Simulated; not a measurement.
# SnOF3: one candidate of a structure search, part 3 of 3

The task: take a trial cell of SnOF3 to zero force and stress.

DFT PBE, scalar-relativistic, plane waves, PAW. The steps go on from the part before.

## Step 4: Final relaxation

The end of the coarse run is the new start.

The input, input.yaml:

```yaml
crystal:
  lattice:
    - [4.1923879412, 0.0, 0.0]
    - [0.0, 4.1923879412, 0.0]
    - [0.0, 0.0, 31.53363952]
  atoms:
    - { symbol: Sn, position: [0.0, 0.0, 0.2838300243] }
    - { symbol: O, position: [0.0, 0.0, 0.3463837961] }
    - { symbol: F, position: [0.0, 0.0, 0.2238368623] }
    - { symbol: F, position: [0.0, 0.5, 0.2839297003] }
    - { symbol: F, position: [0.5, 0.0, 0.2839297003] }
  periodic: [true, true, false]
basis:
  ecutwfc: 420
kpoints:
  mp_grid: { grid: [10, 10, 1] }
hamiltonian:
  xc: pbe
scf:
  occupations: { method: gaussian, width: 0.1 }
output:
  forces: true
  stress: true
  eigenvalues: true
  write_density: true
  write_potential: true
  elf: true
  volumetric_format: npy
relax:
  adjacent_minimum: "off"
  f_tol: 0.01
  max_steps: 80
  cell: { stress_2d_tol: 0.02 }
```

On the command line:

```bash
$ dft run input.yaml --threads 1 --pin off --max-ram 2048MiB --backend cpu --events-out ev --progress --plain --runs-dir out
```

Output (excerpt; [...] marks lines left out):

```text
Warning: RAYON_NUM_THREADS=1 ignored (pool sized by the plan → 1); use --threads N
[...]
Pseudopotentials: kind: paw
Pseudopotential: Sn, paw, valence charge 14, recommended cutoff 420 eV (normal), Sn.paw
Pseudopotential: O, paw, valence charge 6, recommended cutoff 420 eV (normal), O.paw
Pseudopotential: F, paw, valence charge 7, recommended cutoff 420 eV (normal), F.paw
Functional definition: PBE
[...]
Crystal: 5 atoms, lattice volume = 554.239 Å³
Basis set: ecut = 420 eV, 10733 PW (Γ), exchange–correlation on 60×60×432 points (8 copies of the dense FFT grid, shifted against one another)
[...]
WARN: The output density's exchange-correlation potential varies sharply where the density is thin. Do not read a vacuum level from v_tot or v_xc, or from such a field of the output density. On a cell that repeats whose density bears no net charge and no dipole along the vacuum's axis use [...]
  cell:  # Å, volume = 555.7283 Å³
    - [4.198017316711358, 2.4574024248016674e-35, -1.2417098217972729e-131]
    - [2.4574024248016674e-35, 4.198017316711358, 0.0]
    - [-9.339696244281966e-131, 0.0, 31.53363952]
  atoms:
    - { symbol: Sn, position: [-1.8281283304062644e-37, -1.256727927116218e-88, 0.2838197277366342] }
    - { symbol: O, position: [1.9066369090126688e-38, -4.510935665900567e-167, 0.34637461047182716] }
    - { symbol: F, position: [-8.972408983589028e-39, -2.914646048848053e-167, 0.22380265749842948] }
    - { symbol: F, position: [3.1066966105677057e-37, 0.49999999999999994, 0.28395654379655455] }
    - { symbol: F, position: [0.49999999999999994, 3.3409558876152446e-52, 0.28395654379655455] }
```

It took 3.4 min on 1 thread of Arm Neoverse V1, shared host; peak memory 0.7 GiB.

Step by step:

```
step  energy from step 1 (eV/cell)  largest force component (eV/Å)  area (Å²)
   1                        0.0000                          0.0284     17.576
   2                        0.0004                          0.0039     17.603
   3                        0.0007                          0.0069     17.623
   4                       -0.0002                          0.0070     17.623
```

Step 1 is the start. The plane-wave basis is chosen anew at step 4, where the geometry repeats and the energy can jump.

```
                                               before          after
                                 a (Å)          4.192          4.198
                                 b (Å)          4.192          4.198
                                 γ (°)           90.0           90.0
                        area (Å²/atom)           3.52           3.52
thickness between outermost nuclei (Å)           3.86           3.87
                 shortest distance (Å)          1.892          1.893
                           layer group  p4mm (No. 55)  p4mm (No. 55)
```

Density in a lattice plane of the grid's cell (edges 4.20 and 31.53 Å, at 0.000 of the third edge), which holds Sn and O and F.

Ten even steps from ' ' (0.00 e/Å³) to '@' (7.35 e/Å³):
```
            
            
            
            
            
            
            
            
            
            
            
            
@@..      ..
##..  ++  ..
..          
..          
            
            
            
            
```
Columns run along the first of these edges and rows up along the second, over one cell in 6 and 20 even steps from the bottom left corner. Atoms in the plane (fractional): Sn at (1.00, 0.28), O at (0.00, 0.35), F at (1.00, 0.22), F at (0.50, 0.28).

ELF in the same plane.

Ten even steps from '0' (0.00) to '9' (0.81):
```
000000
000000
000000
000000
000000
000000
000000
000000
000000
000000
000000
100000
592029
026962
530503
861016
000000
000000
000000
000000
```
Columns run along the first of these edges and rows up along the second, over one cell in 6 and 20 even steps from the bottom left corner. Atoms in the plane (fractional): Sn at (1.00, 0.28), O at (0.00, 0.35), F at (1.00, 0.22), F at (0.50, 0.28).

Both are smooth fields of the valence electrons: close to the nuclei they are not physical.

Outside the cores ELF peaks at 0.87 beside O, off the lines to its neighbours, 0.7 Å from O; 0.84 beside F, off the lines to its neighbours, 0.5 Å from F; 0.83 in the shell around F, 0.6 Å from F.

## Step 5: Changing settings: lower_state_search off

The input, input.yaml:

```yaml
crystal:
  lattice:
    - [4.1980173167, 0.0, 0.0]
    - [0.0, 4.1980173167, 0.0]
    - [0.0, 0.0, 31.53363952]
  atoms:
    - { symbol: Sn, position: [0.0, 0.0, 0.2838197277] }
    - { symbol: O, position: [0.0, 0.0, 0.3463746105] }
    - { symbol: F, position: [0.0, 0.0, 0.2238026575] }
    - { symbol: F, position: [0.0, 0.5, 0.2839565438] }
    - { symbol: F, position: [0.5, 0.0, 0.2839565438] }
  periodic: [true, true, false]
basis:
  ecutwfc: 420
kpoints:
  mp_grid: { grid: [10, 10, 1] }
hamiltonian:
  xc: pbe
scf:
  occupations: { method: gaussian, width: 0.1 }
  lower_state_search: "off"
output:
  forces: true
  eigenvalues: true
  stress: true
```

On the command line:

```bash
$ dft run input.yaml --threads 1 --pin off --max-ram 2048MiB --backend cpu --events-out ev --progress --plain --runs-dir out
```

Output (excerpt; [...] marks lines left out):

```text
Warning: RAYON_NUM_THREADS=1 ignored (pool sized by the plan → 1); use --threads N
[...]
[... 5 set-up lines as earlier in the session ...]
[...]
Crystal: 5 atoms, lattice volume = 555.728 Å³
[...]
  atom   3  F     -0.00000000     0.00000000    -0.00483522
  atom   4  F     -0.00000000     0.00000000     0.00015063
  atom   5  F      0.00000000     0.00000000     0.00015063
[...]
--- 2D stress c σ (N/m, compression-positive) ---
        0.010366       0.000000       0.000000
        0.000000       0.010366       0.000000
        0.000000       0.000000       0.000000
  P = ½ c Tr σ = 0.0104 N/m
--- Band table (eV; the first three rows and the last of 21) ---
[...]
  ° read free of the cell's end (the report's vacuum.weakly_bound_levels)
```

Run time: 34 s. Hardware: 1 thread of Arm Neoverse V1, shared host; peak memory 0.66 GiB.

```
    run     ending  energy change  gap (eV)  force (eV/Å)  cycles     time
 step 4  converged              0      0.00          0.01       -  3.4 min
variant  converged   0.0 meV/atom      0.00          0.01      10     34 s
```

The changed input (search for lower states) leaves the energy the same to the digits printed.

## Step 6: Outcome

The summary covers parts 1 to 3. Changes of volume or cell count from the first structure of part 1.

```
                                                                       quantity                                value
                                         symmetry at the end (tolerance 0.05 Å)            layer group p4mm (No. 55)
                                                                   relaxed cell  a = 4.198 Å, b = 4.198 Å, γ = 90.0°
                                                                           area                         3.52 Å²/atom
                                             thickness between outermost nuclei                               3.87 Å
energy over the elements (uncorrected; H, N, O, F and Cl as molecules), grey Sn                        -1.51 eV/atom
                                                                gap on the mesh                         none (metal)
```

The layer group p4mm (No. 55) is kept, and the area per atom grows by 2.7 % from the first guess. A negative formation energy is needed for stability but isn't enough; other structures and compounds were not set against it here. No finished test with a distortion of lower symmetry is shown, so the end may be a saddle point. The final runs have no spin polarisation, so no magnetic state was tried and one may lie lower. 
